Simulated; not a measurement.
# Se: one candidate structure

Where does Se go from the start given, samarium (9R) type (R-3m, No. 166)?

Program: an electronic-structure code. Level of theory: DFT PBE, scalar-relativistic, plane waves, PAW. These are calculated values, not measurements.

## Step 1: The system as given

The structure is trigonal, space group R-3m (No. 166). Conventional cell: a = 3.529 Å, b = 3.529 Å, c = 25.580 Å, α = 90.00°, β = 90.00°, γ = 120.00°. Se (site symmetry -3m) has 12 Se at 3.50 to 3.53 Å as nearest neighbours. Se (site symmetry 3m) is surrounded by 12 Se at 3.50 to 3.53 Å.

As a file:

```xyz
3
Lattice="1.7643 1.0186 8.5267 -1.7643 1.0186 8.5267 0.0000 -2.0372 8.5267" Properties=species:S:1:pos:R:3 pbc="T T T"
Se    0.0000    0.0000    0.0000
Se    0.0000    0.0000    5.6844
Se    0.0000    0.0000   19.8957
```

## Step 2: Quick check of gap, pressure and forces

Input file input.yaml:

```yaml
crystal:
  lattice:
    - [1.7642946041, 1.0186159645, 8.5267251162]
    - [-1.7642946041, 1.0186159645, 8.5267251162]
    - [0.0, -2.0372319292, 8.5267251162]
  atoms:
    - { symbol: Se, position: [0.0, 0.0, 0.0] }
    - { symbol: Se, position: [0.22222, 0.22222, 0.22222] }
    - { symbol: Se, position: [0.77778, 0.77778, 0.77778] }
basis:
  ecutwfc: 420
kpoints:
  mp_grid: { grid: [6, 6, 6] }
hamiltonian:
  xc: pbe
scf:
  occupations: { method: gaussian, width: 0.1 }
  lower_state_search: "off"
output:
  forces: true
  stress: true
  eigenvalues: true
```

Log (excerpt; [...] marks lines left out):

```text
Warning: RAYON_NUM_THREADS=1 ignored (pool sized by the plan → 1); use --threads N
[...]
Pseudopotentials: kind: paw
Pseudopotential: Se, paw, valence charge 16, recommended cutoff 420 eV (normal), Se.paw
Functional definition: PBE
[...]
Crystal: 3 atoms, lattice volume = 91.942 Å³
Basis set: ecut = 420 eV, 1787 PW (Γ), FFT grids on a1−a3, a2−a3, a3, exchange–correlation on 48×48×120 points (8 copies of the dense FFT grid, shifted against one another)
Bands: 29, of which v1, the nominal top of the filled ones, is band 24 counted from 1 (23 counted from 0)
Symmetry: 12 space group operations
Space group: R-3m (ITA 166), of the structure as read, at distance tolerance 4.5e-5 Å
k-points: 32 of 216
[...]
SCF iter   1: F=—  HF=-16403.548014 eV  |F-HF|=—  |Δ(HF+E_count)|=         —  Δρ=3.12e-3  dr2=7.51e-3  ethr=1.77e-3  ⟨swp⟩=5.5  Hψ=3512  notcnv=0
[...]
SCF iter   7: F=-16403.546096 eV  HF=-16403.546096 eV  |F-HF|=4.54e-9  |Δ(HF+E_count)|=   7.25e-8  Δρ=4.14e-6  dr2=3.10e-8  ethr=2.08e-10  ⟨swp⟩=5.3  Hψ=3437  notcnv=0
[...]
SCF converged after 7 iterations
Free energy (F): -16403.546096 eV
[...]
E sigma→0 (E₀):  -16403.534297 eV
Entropy (-TS):   -0.023599 eV (-7.866 meV/atom)
Fermi energy:    4.999641 eV
[...]
--- Forces (eV/Å), atoms counted from 1 ---
  atom   1  Se     0.00000000    -0.00000000     0.00000000
  atom   2  Se    -0.00000000     0.00000000    -0.03250604
  atom   3  Se     0.00000000    -0.00000000     0.03250604
[...]
--- Stress (GPa, compression-positive) ---
       -9.202177       0.000000      -0.000000
        0.000000      -9.202177       0.000000
       -0.000000       0.000000     -13.078711
  P = ⅓ Tr σ = -10.4944 GPa (-104.944 kbar)
--- Band table (eV; the first three rows and the last of 32) ---
[...]
```

It took 2 s on 1 thread of an x86-64 CPU, shared host; peak memory 0.49 GiB.

The probe gives pressure -10.5 GPa, largest force 0.03 eV/Å, gap on this mesh none (metal). With stress or forces this large, a rough relaxation on a coarse mesh goes ahead of the careful one.

## Step 3: Coarse relaxation

input.yaml: that of step 2 with these lines changed.

```diff
@@ -22 +22,6 @@
   eigenvalues: true
+relax:
+  adjacent_minimum: "off"
+  f_tol: 0.04
+  max_steps: 70
+  cell: { stress_tol: 0.4 }
```

Log:

```text
Warning: RAYON_NUM_THREADS=1 ignored (pool sized by the plan → 1); use --threads N
basis.fft_grid_basis auto: the FFT boxes are laid along the combinations [[1, 0, -1], [0, 1, -1], [0, 0, 1]] of the cell's own vectors, 3.529, 3.529 and 8.767 Å long. The dense box has 24×24×60 points. Along the cell's own vectors, as sized, it would have 60×60×60, 6.25 times as many. Of the 12 symmetry operations that the crystal satisfies within crystal.symmetry.tolerance (time reversal apart; of a slab, those that keep its plane) the dense box along the cell's own vectors carries 12, and the one as laid loses 8 of those. basis.fft_grid_basis: typed keeps the cell's own vectors: state it where this run's energies or levels are differenced outside the engine with another run's, or held beside a run that keeps those vectors.
Engine: dft, x86_64-unknown-linux-gnu
[... 3 set-up lines as earlier in the session ...]
  parameter kappa = 0.804
  parameter beta = 0.06672455060314922
  exchange = pbe_x(kappa = kappa, mu = beta*pi^2/3)
  correlation = pbe_c(beta = beta)
Crystal: 3 atoms, lattice volume = 91.942 Å³
Basis set: ecut = 420 eV, 1787 PW (Γ), FFT grids on a1−a3, a2−a3, a3, exchange–correlation on 48×48×120 points (8 copies of the dense FFT grid, shifted against one another)
Bands: 29, of which v1, the nominal top of the filled ones, is band 24 counted from 1 (23 counted from 0)
[... 2 set-up lines as earlier in the session ...]
k-points: 32 of 216
Non-local potential: Se, projectors of the file, l = 0: 2, l = 1: 2, l = 2: 3, l = 3: 1
PAW form: soft (Blöchl's): semilocal exchange-correlation on the pseudo side does not see the compensation charge
PAW one-centre angular grid: Se, 590 points (default); XC on 64 Gauss nodes
Initial density: superposition of atomic densities (neutral atoms: chi_scale 0, normalization atom), corrected by the library's trained network
Initial wavefunctions: pseudopotential atomic-orbital guess
Functional: x = pbe(κ = 0.804, μ = 0.2195149727645171), c = pbe(β = 0.06672455060314922)
SCF iter   1: F=—  HF=-16403.548014 eV  |F-HF|=—  |Δ(HF+E_count)|=         —  Δρ=3.12e-3  dr2=7.51e-3  ethr=1.77e-3  ⟨swp⟩=5.5  Hψ=3512  notcnv=0
preconditioner: auto → LDOS  [metal: Δε(μ)=0.030 eV  Ē_g=8.588 eV  σ=0.100 eV  W_gap=0.17  n_scr=30 (ndim 8)  ℏωp=16.4 eV  f_vac=0.012  D(μ)=4.66/eV (n_scr^D=44)  β→1.0]
SCF iter   2: F=—  HF=-16403.546425 eV  |F-HF|=—  |Δ(HF+E_count)|=   1.59e-3  Δρ=1.53e-3  dr2=1.60e-3  ethr=1.56e-5  ⟨swp⟩=2.0  Hψ=1467  notcnv=0  defer=8
preconditioner: auto → Kerker (q_TF=auto, 2.448 Å⁻¹)  [metal: Δε(μ)=0.038 eV  Ē_g=8.582 eV  σ=0.100 eV  W_gap=0.20  n_scr=30 (ndim 8)  ℏωp=16.4 eV  f_vac=0.009  D(μ)=4.74/eV (n_scr^D=44)  β→0.5]
SCF iter   3: F=—  HF=-16403.546043 eV  |F-HF|=—  |Δ(HF+E_count)|=   3.82e-4  Δρ=2.52e-4  dr2=5.12e-5  ethr=3.33e-6  ⟨swp⟩=2.2  Hψ=1298  notcnv=0  defer=8
SCF iter   4: F=—  HF=-16403.546091 eV  |F-HF|=—  |Δ(HF+E_count)|=   4.76e-5  Δρ=7.94e-5  dr2=7.28e-6  ethr=1.07e-7  ⟨swp⟩=2.0  Hψ=1411  notcnv=0  defer=8
SCF iter   5: F=—  HF=-16403.546096 eV  |F-HF|=—  |Δ(HF+E_count)|=   5.02e-6  Δρ=3.20e-5  dr2=1.24e-6  ethr=1.52e-8  ⟨swp⟩=2.0  Hψ=1482  notcnv=0  defer=8
SCF iter   6: F=—  HF=-16403.546096 eV  |F-HF|=—  |Δ(HF+E_count)|=   4.28e-7  Δρ=1.07e-5  dr2=2.00e-7  ethr=2.59e-9  ⟨swp⟩=2.0  Hψ=1470  notcnv=0  defer=8
SCF iter   7: F=-16403.546096 eV  HF=-16403.546096 eV  |F-HF|=4.54e-9  |Δ(HF+E_count)|=   7.25e-8  Δρ=4.14e-6  dr2=3.11e-8  ethr=2.08e-10  ⟨swp⟩=5.3  Hψ=3437  notcnv=0
SCF 1 converged in 7 iterations: F = -16403.546096 eV  dr2 = 3.11e-8
relax step   1: F+E_penalty+E_count = -16403.54609621 eV  Δ(F+E_penalty+E_count) = +0.000e0 eV  max|allowed force component| = 3.251e-2 eV/Å  Δτ_max = 0.0000 Å  P = -10.494 GPa  Ω = 91.942 Å³  (7 SCF iters, dr2 threshold 1.00e-7 eV, accepted)
Crystal: 3 atoms, lattice volume = 81.862 Å³
Basis set: ecut = 420 eV, 1599 PW (Γ), FFT grids on a1−a3, a2−a3, a3, exchange–correlation on 48×48×120 points (8 copies of the dense FFT grid, shifted against one another)
Initial density: handed on by an earlier stage of this run
Initial wavefunctions: those handed on with the density
iter 1 solved again at ethr=2.10e-6 eV; its pass at ethr=3.10e-3 eV (dr2=1.01e-3 eV) is discarded
SCF iter   1: F=—  HF=-16404.229586 eV  |F-HF|=—  |Δ(HF+E_count)|=         —  Δρ=1.15e-3  dr2=8.96e-4  ethr=2.10e-6  ⟨swp⟩=2.0  Hψ=5383  notcnv=0
preconditioner: auto → Kerker (q_TF=auto, 2.496 Å⁻¹)  [metal: Δε(μ)=0.044 eV  Ē_g=8.963 eV  σ=0.100 eV  W_gap=0.24  n_scr=30 (ndim 8)  ℏωp=17.4 eV  f_vac=0.001  D(μ)=3.91/eV (n_scr^D=36)]
SCF iter   2: F=—  HF=-16404.229641 eV  |F-HF|=—  |Δ(HF+E_count)|=   5.44e-5  Δρ=6.65e-4  dr2=3.07e-4  ethr=1.87e-6  ⟨swp⟩=1.0  Hψ=928  notcnv=0
SCF iter   3: F=—  HF=-16404.229719 eV  |F-HF|=—  |Δ(HF+E_count)|=   7.80e-5  Δρ=1.04e-4  dr2=7.72e-6  ethr=6.39e-7  ⟨swp⟩=2.0  Hψ=1199  notcnv=0
SCF iter   4: F=—  HF=-16404.229732 eV  |F-HF|=—  |Δ(HF+E_count)|=   1.35e-5  Δρ=5.76e-5  dr2=2.49e-6  ethr=1.61e-8  ⟨swp⟩=2.0  Hψ=1682  notcnv=0
iter 5 did not close the SCF: its close was put off for the readings that it lacked (scf_convergence_deferred on its scf_iter line)
SCF iter   5: F=-16404.229734 eV  HF=-16404.229734 eV  |F-HF|=5.38e-8  |Δ(HF+E_count)|=   2.04e-6  Δρ=1.27e-5  dr2=2.25e-7  ethr=5.18e-9  ⟨swp⟩=2.0  Hψ=1200  notcnv=0
SCF iter   6: F=-16404.229734 eV  HF=-16404.229734 eV  |F-HF|=1.58e-9  |Δ(HF+E_count)|=   9.37e-8  Δρ=4.74e-6  dr2=3.22e-8  ethr=4.68e-10  ⟨swp⟩=2.3  Hψ=3176  notcnv=0
SCF 2 converged in 6 iterations: F = -16404.229734 eV  dr2 = 3.22e-8
relax step   2: F+E_penalty+E_count = -16404.22973432 eV  Δ(F+E_penalty+E_count) = -6.836e-1 eV  max|allowed force component| = 7.724e-2 eV/Å  Δτ_max = 0.0038 Å  P = -10.067 GPa  Ω = 81.862 Å³  energy of the carried Pulay correction = +4.389e-4 eV  (6 SCF iters, dr2 threshold 3.00e-7 eV, accepted)
Crystal: 3 atoms, lattice volume = 73.938 Å³
Basis set: ecut = 420 eV, 1465 PW (Γ), FFT grids on a1−a3, a2−a3, a3, exchange–correlation on 48×48×120 points (8 copies of the dense FFT grid, shifted against one another)
iter 1 solved again at ethr=9.53e-6 eV; its pass at ethr=3.10e-3 eV (dr2=4.58e-3 eV) is discarded
SCF iter   1: F=—  HF=-16404.755373 eV  |F-HF|=—  |Δ(HF+E_count)|=         —  Δρ=1.75e-3  dr2=4.41e-3  ethr=9.53e-6  ⟨swp⟩=2.0  Hψ=5268  notcnv=0
preconditioner: auto → Kerker (q_TF=auto, 2.539 Å⁻¹)  [metal: Δε(μ)=0.011 eV  Ē_g=9.322 eV  σ=0.100 eV  W_gap=0.06  n_scr=24 (ndim 8)  ℏωp=18.3 eV  f_vac=0.000  D(μ)=3.37/eV (n_scr^D=30)]
SCF iter   2: F=—  HF=-16404.755201 eV  |F-HF|=—  |Δ(HF+E_count)|=   1.72e-4  Δρ=1.01e-3  dr2=1.58e-3  ethr=9.20e-6  ⟨swp⟩=1.0  Hψ=928  notcnv=0
SCF iter   3: F=—  HF=-16404.755173 eV  |F-HF|=—  |Δ(HF+E_count)|=   2.85e-5  Δρ=1.61e-4  dr2=5.10e-5  ethr=3.29e-6  ⟨swp⟩=1.0  Hψ=929  notcnv=0
SCF iter   4: F=—  HF=-16404.755181 eV  |F-HF|=—  |Δ(HF+E_count)|=   8.24e-6  Δρ=9.45e-5  dr2=6.18e-6  ethr=1.06e-7  ⟨swp⟩=2.9  Hψ=1762  notcnv=0
SCF iter   5: F=—  HF=-16404.755184 eV  |F-HF|=—  |Δ(HF+E_count)|=   3.13e-6  Δρ=2.53e-5  dr2=7.76e-7  ethr=1.29e-8  ⟨swp⟩=2.8  Hψ=1607  notcnv=0
SCF iter   6: F=-16404.755184 eV  HF=-16404.755184 eV  |F-HF|=7.49e-9  |Δ(HF+E_count)|=   1.32e-7  Δρ=8.98e-6  dr2=7.82e-8  ethr=6.25e-10  ⟨swp⟩=5.3  Hψ=3978  notcnv=0
SCF 3 converged in 6 iterations: F = -16404.755184 eV  dr2 = 7.82e-8
relax step   3: F+E_penalty+E_count = -16404.75518408 eV  Δ(F+E_penalty+E_count) = -5.254e-1 eV  max|allowed force component| = 1.293e-1 eV/Å  Δτ_max = 0.0136 Å  P = -8.406 GPa  Ω = 73.938 Å³  energy of the carried Pulay correction = +8.420e-4 eV  (6 SCF iters, dr2 threshold 3.00e-7 eV, accepted)
[... from here on, the SCF cycles and remarks between the steps are left out ...]
relax step   4: F+E_penalty+E_count = -16405.14361089 eV  Δ(F+E_penalty+E_count) = -3.884e-1 eV  max|allowed force component| = 2.104e-1 eV/Å  Δτ_max = 0.0227 Å  P = -5.443 GPa  Ω = 67.827 Å³  energy of the carried Pulay correction = +1.197e-3 eV  (7 SCF iters, dr2 threshold 3.00e-7 eV, accepted)
relax step   5: F+E_penalty+E_count = -16405.47672502 eV  Δ(F+E_penalty+E_count) = -3.331e-1 eV  max|allowed force component| = 3.714e-1 eV/Å  Δτ_max = 0.0305 Å  P = -2.355 GPa  Ω = 64.174 Å³  energy of the carried Pulay correction = +1.433e-3 eV  (6 SCF iters, dr2 threshold 3.00e-7 eV, accepted)
relax step   6: F+E_penalty+E_count = -16405.74833456 eV  Δ(F+E_penalty+E_count) = -2.716e-1 eV  max|allowed force component| = 4.357e-2 eV/Å  Δτ_max = 0.0820 Å  P = +2.221 GPa  Ω = 61.722 Å³  energy of the carried Pulay correction = +1.603e-3 eV  (7 SCF iters, dr2 threshold 3.00e-7 eV, accepted)
relax step   7: F+E_penalty+E_count = -16405.94077265 eV  Δ(F+E_penalty+E_count) = -1.924e-1 eV  max|allowed force component| = 7.168e-1 eV/Å  Δτ_max = 0.0263 Å  P = +4.597 GPa  Ω = 61.326 Å³  energy of the carried Pulay correction = +1.635e-3 eV  (8 SCF iters, dr2 threshold 3.00e-7 eV, accepted)
relax step   8: F+E_penalty+E_count = -16406.21252068 eV  Δ(F+E_penalty+E_count) = -2.717e-1 eV  max|allowed force component| = 6.742e-1 eV/Å  Δτ_max = 0.1537 Å  P = +5.020 GPa  Ω = 62.445 Å³  energy of the carried Pulay correction = +1.561e-3 eV  (9 SCF iters, dr2 threshold 3.00e-7 eV, accepted)
relax step   9: F+E_penalty+E_count = -16406.44215632 eV  Δ(F+E_penalty+E_count) = -2.296e-1 eV  max|allowed force component| = 5.018e-1 eV/Å  Δτ_max = 0.1946 Å  P = +3.302 GPa  Ω = 65.812 Å³  energy of the carried Pulay correction = +1.341e-3 eV  (6 SCF iters, dr2 threshold 3.00e-7 eV, accepted)
relax step  10: F+E_penalty+E_count = -16406.58715893 eV  Δ(F+E_penalty+E_count) = -1.450e-1 eV  max|allowed force component| = 2.935e-1 eV/Å  Δτ_max = 0.1937 Å  P = -0.037 GPa  Ω = 71.244 Å³  energy of the carried Pulay correction = +1.014e-3 eV  (6 SCF iters, dr2 threshold 3.00e-7 eV, accepted)
relax step  11: F+E_penalty+E_count = -16406.67211846 eV  Δ(F+E_penalty+E_count) = -8.496e-2 eV  max|allowed force component| = 1.016e-1 eV/Å  Δτ_max = 0.1414 Å  P = +1.176 GPa  Ω = 71.976 Å³  energy of the carried Pulay correction = +9.677e-4 eV  (8 SCF iters, dr2 threshold 3.00e-7 eV, accepted)
relax step  12: F+E_penalty+E_count = -16406.69148744 eV  Δ(F+E_penalty+E_count) = -1.937e-2 eV  max|allowed force component| = 3.388e-2 eV/Å  Δτ_max = 0.0766 Å  P = +0.148 GPa  Ω = 74.987 Å³  energy of the carried Pulay correction = +8.025e-4 eV  (6 SCF iters, dr2 threshold 3.00e-7 eV, accepted)
relax step  13: F+E_penalty+E_count = -16406.69850207 eV  Δ(F+E_penalty+E_count) = -7.015e-3 eV  max|allowed force component| = 1.137e-1 eV/Å  Δτ_max = 0.0428 Å  P = -0.170 GPa  Ω = 76.532 Å³  energy of the carried Pulay correction = +7.196e-4 eV  (6 SCF iters, dr2 threshold 3.00e-7 eV, accepted)
relax step  14: F+E_penalty+E_count = -16406.70255930 eV  Δ(F+E_penalty+E_count) = -4.057e-3 eV  max|allowed force component| = 5.932e-3 eV/Å  Δτ_max = 0.0662 Å  P = +0.092 GPa  Ω = 78.193 Å³  energy of the carried Pulay correction = +6.342e-4 eV  (6 SCF iters, dr2 threshold 3.00e-7 eV, accepted)
Basis set: ecut = 420 eV, 1527 PW (Γ), FFT grids on a1−a3, a2−a3, a3, exchange–correlation on 54×54×90 points (8 copies of the dense FFT grid, shifted against one another)
Initial wavefunctions: pseudopotential atomic-orbital guess (no wavefunctions were taken with the density)
iter 1 solved again at ethr=9.27e-8 eV; its pass at ethr=3.10e-3 eV (dr2=4.45e-5 eV) is discarded
SCF iter   1: F=—  HF=-16406.693868 eV  |F-HF|=—  |Δ(HF+E_count)|=         —  Δρ=9.31e-4  dr2=1.68e-5  ethr=9.27e-8  ⟨swp⟩=3.0  Hψ=6018  notcnv=0
preconditioner: auto → Resta (q_TF=auto, 2.515 Å⁻¹)  ε∞=4.1  [insulator: Δε(μ)=0.211 eV  Ē_g=10.126 eV  σ=0.100 eV  W_gap=0.81  n_scr=22 (ndim 8)  ℏωp=17.8 eV  f_vac=0.102  D(μ)=0.09/eV (n_scr^D=0)  ε∞_Penn≈4.1]
SCF iter   2: F=—  HF=-16406.700065 eV  |F-HF|=—  |Δ(HF+E_count)|=   6.20e-3  Δρ=4.71e-4  dr2=4.02e-6  ethr=3.50e-8  ⟨swp⟩=2.0  Hψ=1196  notcnv=0
SCF iter   3: F=—  HF=-16406.702137 eV  |F-HF|=—  |Δ(HF+E_count)|=   2.07e-3  Δρ=6.29e-5  dr2=1.27e-7  ethr=8.38e-9  ⟨swp⟩=2.1  Hψ=1234  notcnv=0
SCF iter   4: F=—  HF=-16406.702174 eV  |F-HF|=—  |Δ(HF+E_count)|=   3.66e-5  Δρ=4.21e-6  dr2=2.01e-8  ethr=2.64e-10  ⟨swp⟩=2.0  Hψ=1697  notcnv=0
SCF iter   5: F=—  HF=-16406.702174 eV  |F-HF|=—  |Δ(HF+E_count)|=   5.34e-8  Δρ=1.98e-6  dr2=6.77e-9  ethr=4.20e-11  ⟨swp⟩=2.0  Hψ=1162  notcnv=0
SCF iter   6: F=-16406.702174 eV  HF=-16406.702174 eV  |F-HF|=6.77e-10  |Δ(HF+E_count)|=   1.20e-8  Δρ=6.39e-7  dr2=6.08e-10  ethr=4.00e-12  ⟨swp⟩=3.0  Hψ=3378  notcnv=0
SCF 15 converged in 6 iterations: F = -16406.702174 eV  dr2 = 6.08e-10
relax step  15: F+E_penalty+E_count = -16406.70217394 eV  Δ(F+E_penalty+E_count) = +3.854e-4 eV  max|allowed force component| = 6.103e-3 eV/Å  Δτ_max = 0.0000 Å  P = +0.093 GPa  Ω = 78.193 Å³  stress off target by 1.42e-1 GPa  SCF on the basis re-selected at this cell (its energy is not comparable with the rows above)  (6 SCF iters)
basis re-selected at this cell: Δ(F+E_penalty+E_count) = +3.854e-4 eV, ΔP = +0.001 GPa vs the last step (what re-selecting the basis moved, of the pressure what is left beyond the Pulay correction that the steps carried, after the strain that the cell walked since its last selection, with what the two solves' SCF thresholds leave and, on support functions, any second-order correction that the steps lacked; it is no measure of the basis error at this ecutwfc). The dense FFT grid was sized anew with the basis: this SCF ran on 27×27×45 points, the steps before it on 24×24×60, so part of this shift can come from that change (see relax.cell in the input reference). This SCF's stress stands 1.42e-1 GPa from its target on what of the cell is left free (relax.cell.stress_tol is 4.00e-1 GPa) and its largest allowed force component is 6.10e-3 eV/Å (relax.f_tol is 4.00e-2 eV/Å): within both
SCF converged after 6 iterations
Free energy (F): -16406.702174 eV
Harris-Foulkes:  -16406.702174 eV  (|F-HF|=6.77e-10)
Internal energy: -16406.701716 eV  (E = F + TS)
E sigma→0 (E₀):  -16406.701945 eV
Entropy (-TS):   -0.000458 eV (-0.153 meV/atom)
Fermi energy:    7.321875 eV
--- Per-component energies (eV) ---
  E_band       = -1201.534218
  E_kinetic    = 349.557120
  E_local      = -7896.563690  (includes V_loc(G=0)·N_el)
  E_nonlocal   = -1781.977825
  E_hartree    = 3884.032748
  E_xc         = -310.227390
  E_vxc        = -291.282145  (∫ρ·V_xc dr)
  E_paw        = -5736.851648  (= ΣΔE_a)
  E_vpaw       = 650.667940  (= ΣTr[D̂ρ^β])
  E_aug_tail   = -0.001809  (compensation charges beyond the density's cutoff)
  E_ewald      = -4914.669223
  E_smearing   = -0.000458  (= −TS)
  E_closure    = 0.000000  (closes the sum)
  Σ components = -16406.702174   (vs F -16406.702174, Δ=0.00e0)
--- Forces (eV/Å), atoms counted from 1 ---
  atom   1  Se    -0.00000000     0.00000000     0.00000000
  atom   2  Se    -0.00000000     0.00000000    -0.00610310
  atom   3  Se     0.00000000    -0.00000000     0.00610310
  max |Σ_I F_I| component: 2.60e-18 eV/Å
--- Stress (GPa, compression-positive) ---
        0.068528       0.000000      -0.000000
        0.000000       0.068528      -0.000000
       -0.000000      -0.000000       0.141562
  P = ⅓ Tr σ = 0.0929 GPa (0.929 kbar)
--- Band table (eV; the first three rows and the last of 32) ---
  k-point 0: bands = ["-41.9465", "-41.9452", "-41.9452", "-41.9414", "-41.9414", "-40.1520", "-40.1520", "-40.1518", "-40.1518", "-40.1442", "-40.1442", "-40.1441", "-40.1441", "-40.1417", "-40.1415", "-8.6942", "-5.3869", "-2.9095", "4.5082", "4.5082", "5.1322", "5.3121", "6.5548", "6.5548", "8.4074", "8.7680", "8.7680", "13.9890", "14.9534"]
  k-point 1: bands = ["-41.9464", "-41.9452", "-41.9451", "-41.9414", "-41.9413", "-40.1520", "-40.1519", "-40.1518", "-40.1517", "-40.1444", "-40.1443", "-40.1441", "-40.1441", "-40.1416", "-40.1414", "-8.4076", "-5.2374", "-3.1688", "3.0041", "3.9960", "4.2133", "5.9422", "6.6135", "7.1106", "8.1973", "9.0629", "9.2532", "13.9291", "14.5992"]
  k-point 2: bands = ["-41.9462", "-41.9452", "-41.9450", "-41.9413", "-41.9412", "-40.1520", "-40.1519", "-40.1515", "-40.1514", "-40.1445", "-40.1444", "-40.1443", "-40.1440", "-40.1414", "-40.1413", "-7.6209", "-4.9913", "-3.9660", "1.8773", "3.2175", "3.3081", "5.6324", "6.2901", "6.3729", "8.7529", "9.6623", "10.0351", "13.1187", "15.5000"]
  k-point 31: bands = ["-41.9465", "-41.9452", "-41.9452", "-41.9414", "-41.9414", "-40.1520", "-40.1520", "-40.1518", "-40.1518", "-40.1442", "-40.1442", "-40.1441", "-40.1441", "-40.1416", "-40.1416", "-8.6478", "-5.6568", "-2.5115", "4.1459", "4.4744", "4.4744", "6.6704", "6.6704", "6.7558", "7.3883", "8.6620", "8.6620", "14.2230", "15.1748"]
--- Relaxed structure (14 steps of the walk, 14 accepted, 1 SCFs on fresh bases) ---
  F+E_penalty+E_count = -16406.70217394 eV   max|allowed force component| = 6.103e-3 eV/Å   (the final SCF, on the basis selected at the relaxed cell)
  cell:  # Å, volume = 78.1927 Å³
    - [1.8875645274315738, 1.0897858880006412, 6.335371460889345]
    - [-1.8875645274315738, 1.0897858880006412, 6.335371460889345]
    - [-1.097451576722908e-33, -2.179571776075583, 6.335371460876565]
  atoms:
    - { symbol: Se, position: [2.26050506231291e-20, 2.2605050623129042e-20, 2.2605050617889092e-20] }
    - { symbol: Se, position: [0.2512521495224567, 0.2512521495224567, 0.2512521495224568] }
    - { symbol: Se, position: [0.748747850477543, 0.748747850477543, 0.748747850477543] }
```

It took 37 s on 1 thread of an x86-64 CPU, shared host; peak memory 0.52 GiB.

The steps of the relaxation:

```csv
step,E - E(step 1) (eV/cell),largest force component (eV/Å),pressure (GPa),volume (Å³)
1,0.0000,0.0325,-10.49,91.94
2,-0.6836,0.0772,-10.07,81.86
3,-1.2091,0.1293,-8.41,73.94
4,-1.5975,0.2104,-5.44,67.83
5,-1.9306,0.3714,-2.36,64.17
6,-2.2022,0.0436,2.22,61.72
7,-2.3947,0.7168,4.60,61.33
8,-2.6664,0.6742,5.02,62.44
9,-2.8961,0.5018,3.30,65.81
10,-3.0411,0.2935,-0.04,71.24
11,-3.1260,0.1016,1.18,71.98
12,-3.1454,0.0339,0.15,74.99
13,-3.1524,0.1137,-0.17,76.53
14,-3.1565,0.0059,0.09,78.19
15,-3.1561,0.0061,0.09,78.19
```

Step 1 is the start. Step 15 repeats the geometry before it on a plane-wave basis chosen anew for that cell, so its energy need not be comparable with the rows above.

Lengths and angles in the start's conventional setting:

|  | before | after | change |
| --- | --- | --- | --- |
| a (Å) | 3.529 | 3.775 | +7.0 % |
| b (Å) | 3.529 | 3.775 | +7.0 % |
| c (Å) | 25.580 | 19.006 | -25.7 % |
| volume (Å³/atom) | 30.65 | 26.06 | -15.0 % |
| shortest distance (Å) | 3.497 | 2.680 | -23.3 % |
| space group (0.01 Å) | R-3m | R-3m | same |

Forces and stress were held to the start's 12 operations: a distortion of lower symmetry was not tested.

(Part 1 of 2 ends here.)
